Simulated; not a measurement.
# A Cd vacancy in spinel CdIn2S4, 55 atoms, charge −2

Wanted: path and barrier of the jump (PBEsol and HSE06).

Method: density functional theory, PAW datasets, plane waves.

## (1) Starting point

55 atoms (16 In, 32 S, 7 Cd); a = 10.849 Å, b = 10.849 Å, c = 10.849 Å, α = 90.00°, β = 90.00°, γ = 90.00°. All atoms were shaken off their sites by about 0.02 Å along each axis. Defect site 1: (0.875, 0.375, 0.375).

The runs, in order: (2) PBEsol relaxation at the single k point (¼, ¼, ¼), on 1 × NVIDIA GB200 with 8 threads of Arm Neoverse-V2; (3) HSE06 single point at the single k point (¼, ¼, ¼), on 1 × NVIDIA GB200 with 8 threads of Arm Neoverse-V2; (4) PBEsol band at the single k point (¼, ¼, ¼), on 1 × NVIDIA GB200 with 8 threads of Arm Neoverse-V2; (5) HSE06 single point at the single k point (¼, ¼, ¼), on 1 × NVIDIA GB200 with 8 threads of Arm Neoverse-V2.

## (2) PBEsol relaxation in the fixed cell

Input file in.yaml:

```yaml
crystal:
  lattice:
    - [10.849486, 0.000000, 0.000000]
    - [0.000000, 10.849486, 0.000000]
    - [0.000000, 0.000000, 10.849486]
  atoms:
    - { symbol: In, position: [0.502415, 0.000023, 0.001035] }
    - { symbol: In, position: [0.749284, 0.249841, 0.999527] }
    - { symbol: In, position: [0.749012, 0.001657, 0.251579] }
    - { symbol: In, position: [0.001591, 0.501100, 0.998766] }
    - { symbol: In, position: [0.250861, 0.749732, 0.000613] }
    - { symbol: In, position: [0.001725, 0.998906, 0.499312] }
    - { symbol: In, position: [0.500048, 0.500081, 0.500514] }
    - { symbol: In, position: [0.249788, 0.253323, 0.499472] }
    - { symbol: In, position: [0.249252, 0.500841, 0.252408] }
    - { symbol: In, position: [0.501176, 0.248498, 0.250656] }
    - { symbol: In, position: [0.748041, 0.749802, 0.502651] }
    - { symbol: In, position: [0.250592, 0.998389, 0.746509] }
    - { symbol: In, position: [0.754216, 0.495790, 0.752749] }
    - { symbol: In, position: [0.000285, 0.750099, 0.252285] }
    - { symbol: In, position: [0.000761, 0.249829, 0.749663] }
    - { symbol: In, position: [0.498709, 0.748950, 0.752197] }
    - { symbol: S, position: [0.509483, 0.010977, 0.239584] }
    - { symbol: S, position: [0.739385, 0.239804, 0.241631] }
    - { symbol: S, position: [0.506124, 0.242249, 0.011762] }
    - { symbol: S, position: [0.740974, 0.007230, 0.007864] }
    - { symbol: S, position: [0.005035, 0.511075, 0.242067] }
    - { symbol: S, position: [0.242035, 0.739202, 0.242041] }
    - { symbol: S, position: [0.008236, 0.738357, 0.009137] }
    - { symbol: S, position: [0.241584, 0.509614, 0.010314] }
    - { symbol: S, position: [0.008422, 0.010644, 0.740518] }
    - { symbol: S, position: [0.240175, 0.241491, 0.741863] }
    - { symbol: S, position: [0.006785, 0.241321, 0.509889] }
    - { symbol: S, position: [0.240856, 0.008309, 0.509192] }
    - { symbol: S, position: [0.263376, 0.257487, 0.261380] }
    - { symbol: S, position: [0.492513, 0.492602, 0.257746] }
    - { symbol: S, position: [0.492591, 0.260595, 0.490451] }
    - { symbol: S, position: [0.259520, 0.489778, 0.491314] }
    - { symbol: S, position: [0.508545, 0.507414, 0.740304] }
    - { symbol: S, position: [0.742234, 0.742565, 0.740497] }
    - { symbol: S, position: [0.510166, 0.739591, 0.508453] }
    - { symbol: S, position: [0.739446, 0.505928, 0.511216] }
    - { symbol: S, position: [0.760112, 0.758774, 0.259266] }
    - { symbol: S, position: [0.992226, 0.992303, 0.255260] }
    - { symbol: S, position: [0.989894, 0.758058, 0.490002] }
    - { symbol: S, position: [0.759482, 0.990269, 0.491882] }
    - { symbol: S, position: [0.759726, 0.259591, 0.758145] }
    - { symbol: S, position: [0.990773, 0.488828, 0.757807] }
    - { symbol: S, position: [0.993567, 0.257999, 0.994675] }
    - { symbol: S, position: [0.757416, 0.489570, 0.986361] }
    - { symbol: S, position: [0.259752, 0.758775, 0.760804] }
    - { symbol: S, position: [0.487295, 0.990305, 0.760868] }
    - { symbol: S, position: [0.492252, 0.758564, 0.989575] }
    - { symbol: S, position: [0.257367, 0.992632, 0.990078] }
    - { symbol: Cd, position: [0.372745, 0.877213, 0.373421] }
    - { symbol: Cd, position: [0.375650, 0.377962, 0.876238] }
    - { symbol: Cd, position: [0.121989, 0.124466, 0.126661] }
    - { symbol: Cd, position: [0.873240, 0.873304, 0.872206] }
    - { symbol: Cd, position: [0.623774, 0.625425, 0.123931] }
    - { symbol: Cd, position: [0.626546, 0.124702, 0.627378] }
    - { symbol: Cd, position: [0.124935, 0.623095, 0.623210] }
  symmetry: { detect: false }
kpoints:
  mp_grid: { grid: [1, 1, 1], shift: [0.25, 0.25, 0.25] }
hamiltonian:
  xc: pbesol
total_charge: -2
scf:
  occupations: { method: fermi_dirac, width: 0.01 }
relax:
  f_tol: 0.03
  max_steps: 80
  escape_saddle: false
  adjacent_minimum: "off"
output:
  forces: true
  eigenvalues: true
  populations: true
  charged_corrections: { epsilon: 17 }
```

On the command line:

```bash
> dft run in.yaml --threads 8 --pin off --max-ram 118750MiB --runs-dir r --events-out ev --progress --plain --backend cuda --devices 0, --max-vram 170GiB
```

Only the run's report was kept, not its log:

| item | value |
| --- | --- |
| plane waves | 24885 |
| k points | 1 |
| bands | 326 |
| electrons | 542 |
| SCF iterations of the last step | 6 |
| free energy (eV) | -174030.3553 |
| E at zero smearing (eV) | -174030.3553 |
| Fermi energy (eV) | 7.587 |
| largest force (eV/Å) | 0.020 on atom 55 |
| monopole term (eV) | 0.443 |

Wall time 5.4 s (1 × NVIDIA GB200 with 8 threads of Arm Neoverse-V2, shared host); peak host memory 2 GiB.

The walk:

| accepted step | energy change (eV) | largest force component (eV/Å) | SCF cycles |
| --- | --- | --- | --- |
| 1 | 0.000 | 1.061 | 7 |
| 2 | -0.193 | 0.535 | 6 |
| 3 | -0.602 | 0.067 | 6 |
| 4 | -0.607 | 0.034 | 7 |
| 5 | -0.608 | 0.018 | 6 |

Largest shifts, less the median shift:

| atom | shift (Å) | dx | dy | dz |
| --- | --- | --- | --- | --- |
| In13 | 0.125 | -0.041 | 0.032 | -0.114 |
| In11 | 0.101 | 0.026 | -0.089 | -0.038 |
| In2 | 0.098 | 0.022 | 0.007 | 0.095 |
| In14 | 0.094 | -0.008 | -0.090 | -0.024 |
| In8 | 0.091 | -0.083 | -0.038 | -0.005 |
| In4 | 0.086 | -0.020 | -0.023 | 0.081 |
| S43 | 0.085 | -0.018 | -0.003 | -0.083 |
| In15 | 0.084 | -0.015 | -0.001 | -0.083 |

The shell about the vacant site (Å):

```
atom  before (Å)  after (Å)  own shift (Å)
 S18       2.532      2.462          0.071
 S27       2.508      2.482          0.035
 S36       2.523      2.483          0.052
 S21       2.500      2.484          0.054
```

Top filled level 6.480 eV, lowest empty level 8.687 eV: 2.21 eV apart at the single k point (¼, ¼, ¼).

## (3) Single point with HSE06

Input file in.yaml:

```yaml
crystal:
  lattice:
    - [10.849486, 0.000000, 0.000000]
    - [0.000000, 10.849486, 0.000000]
    - [0.000000, 0.000000, 10.849486]
  atoms:
    - { symbol: In, position: [0.500461, 0.000345, 0.000588] }
    - { symbol: In, position: [0.751049, 0.250812, 0.008627] }
    - { symbol: In, position: [0.750983, 0.007935, 0.251274] }
    - { symbol: In, position: [0.999547, 0.499310, 0.006570] }
    - { symbol: In, position: [0.250033, 0.749968, 0.000350] }
    - { symbol: In, position: [0.999327, 0.006333, 0.499634] }
    - { symbol: In, position: [0.506450, 0.499203, 0.499692] }
    - { symbol: In, position: [0.241932, 0.250066, 0.499322] }
    - { symbol: In, position: [0.242423, 0.499099, 0.250340] }
    - { symbol: In, position: [0.508271, 0.250808, 0.251248] }
    - { symbol: In, position: [0.750206, 0.741857, 0.499458] }
    - { symbol: In, position: [0.250076, 0.000054, 0.750226] }
    - { symbol: In, position: [0.750207, 0.498997, 0.742547] }
    - { symbol: In, position: [0.999306, 0.742079, 0.250384] }
    - { symbol: In, position: [0.999133, 0.250069, 0.742328] }
    - { symbol: In, position: [0.500161, 0.749910, 0.750234] }
    - { symbol: S, position: [0.508481, 0.008335, 0.240919] }
    - { symbol: S, position: [0.743983, 0.243569, 0.244409] }
    - { symbol: S, position: [0.508588, 0.240568, 0.008763] }
    - { symbol: S, position: [0.740733, 0.008373, 0.008742] }
    - { symbol: S, position: [0.006936, 0.506524, 0.241960] }
    - { symbol: S, position: [0.241874, 0.741706, 0.240211] }
    - { symbol: S, position: [0.009662, 0.741928, 0.007862] }
    - { symbol: S, position: [0.242136, 0.509522, 0.007799] }
    - { symbol: S, position: [0.009599, 0.007619, 0.742191] }
    - { symbol: S, position: [0.241695, 0.239887, 0.741841] }
    - { symbol: S, position: [0.006279, 0.241765, 0.506719] }
    - { symbol: S, position: [0.241903, 0.007614, 0.509806] }
    - { symbol: S, position: [0.262911, 0.258292, 0.258714] }
    - { symbol: S, position: [0.487170, 0.491604, 0.258351] }
    - { symbol: S, position: [0.486982, 0.258023, 0.491946] }
    - { symbol: S, position: [0.261949, 0.491206, 0.491683] }
    - { symbol: S, position: [0.507699, 0.509445, 0.742273] }
    - { symbol: S, position: [0.740019, 0.741603, 0.741979] }
    - { symbol: S, position: [0.507738, 0.741794, 0.509855] }
    - { symbol: S, position: [0.741860, 0.506219, 0.507043] }
    - { symbol: S, position: [0.758528, 0.762652, 0.258770] }
    - { symbol: S, position: [0.991802, 0.986897, 0.258369] }
    - { symbol: S, position: [0.991347, 0.761752, 0.491614] }
    - { symbol: S, position: [0.758139, 0.986809, 0.492055] }
    - { symbol: S, position: [0.758481, 0.258253, 0.763201] }
    - { symbol: S, position: [0.991510, 0.491282, 0.762153] }
    - { symbol: S, position: [0.991702, 0.258031, 0.987313] }
    - { symbol: S, position: [0.758201, 0.491533, 0.987383] }
    - { symbol: S, position: [0.259059, 0.758948, 0.759233] }
    - { symbol: S, position: [0.491335, 0.991195, 0.759226] }
    - { symbol: S, position: [0.491316, 0.758959, 0.991497] }
    - { symbol: S, position: [0.259081, 0.991219, 0.991498] }
    - { symbol: Cd, position: [0.374665, 0.874438, 0.374714] }
    - { symbol: Cd, position: [0.374613, 0.373934, 0.874868] }
    - { symbol: Cd, position: [0.123271, 0.127656, 0.127699] }
    - { symbol: Cd, position: [0.874302, 0.874382, 0.874922] }
    - { symbol: Cd, position: [0.627680, 0.623308, 0.127679] }
    - { symbol: Cd, position: [0.627593, 0.127637, 0.623281] }
    - { symbol: Cd, position: [0.123597, 0.623606, 0.623566] }
  symmetry: { detect: false }
kpoints:
  mp_grid: { grid: [1, 1, 1], shift: [0.25, 0.25, 0.25] }
hamiltonian:
  xc: hse06
total_charge: -2
scf:
  occupations: { method: fermi_dirac, width: 0.01 }
output:
  forces: true
  eigenvalues: true
  populations: true
  charged_corrections: { epsilon: 17 }
  eigenstates: { kpoints: [[0.25, 0.25, 0.25]], e_range: [-6.0, 6.0], localisation: true }
```

On the command line:

```bash
> dft run in.yaml --threads 8 --pin off --max-ram 118750MiB --runs-dir r --events-out ev --progress --plain --backend cuda --devices 0, --max-vram 170GiB
```

From the report of the run (the log itself wasn't saved):

```
                   item             value
            plane waves             24885
               k points                 1
                  bands               326
              electrons               542
         SCF iterations                19
   outer exchange loops                 2
       free energy (eV)      -176339.1445
E at zero smearing (eV)      -176339.1445
      Fermi energy (eV)             7.592
   largest force (eV/Å)  0.130 on atom 23
     monopole term (eV)             0.443
```

Run time: 18 s. Hardware: 1 × NVIDIA GB200 with 8 threads of Arm Neoverse-V2, shared host; peak host memory 3.9 GiB.

Spacing of the frontier levels at the single k point (¼, ¼, ¼): 3.30 eV (5.940 to 9.237 eV).

The states next to the gap (eigenstates.tsv), from the top filled level:

```csv
level (eV),spin,filling,atoms sharing it,main element,its share,largest atom
-0.17,both,2.00,26.9,S,0.90,–
-0.10,both,2.00,29.9,S,0.90,–
0.00,both,2.00,19.4,S,0.91,S27 (0.13)
0.00,both,2.00,19.4,S,0.91,S21 (0.13)
3.30,both,0.00,29.5,S,0.52,–
3.38,both,0.00,38.3,S,0.56,–
3.39,both,0.00,39.2,S,0.56,–
3.46,both,0.00,49.9,S,0.54,–
```


[end of part 1 of 2]
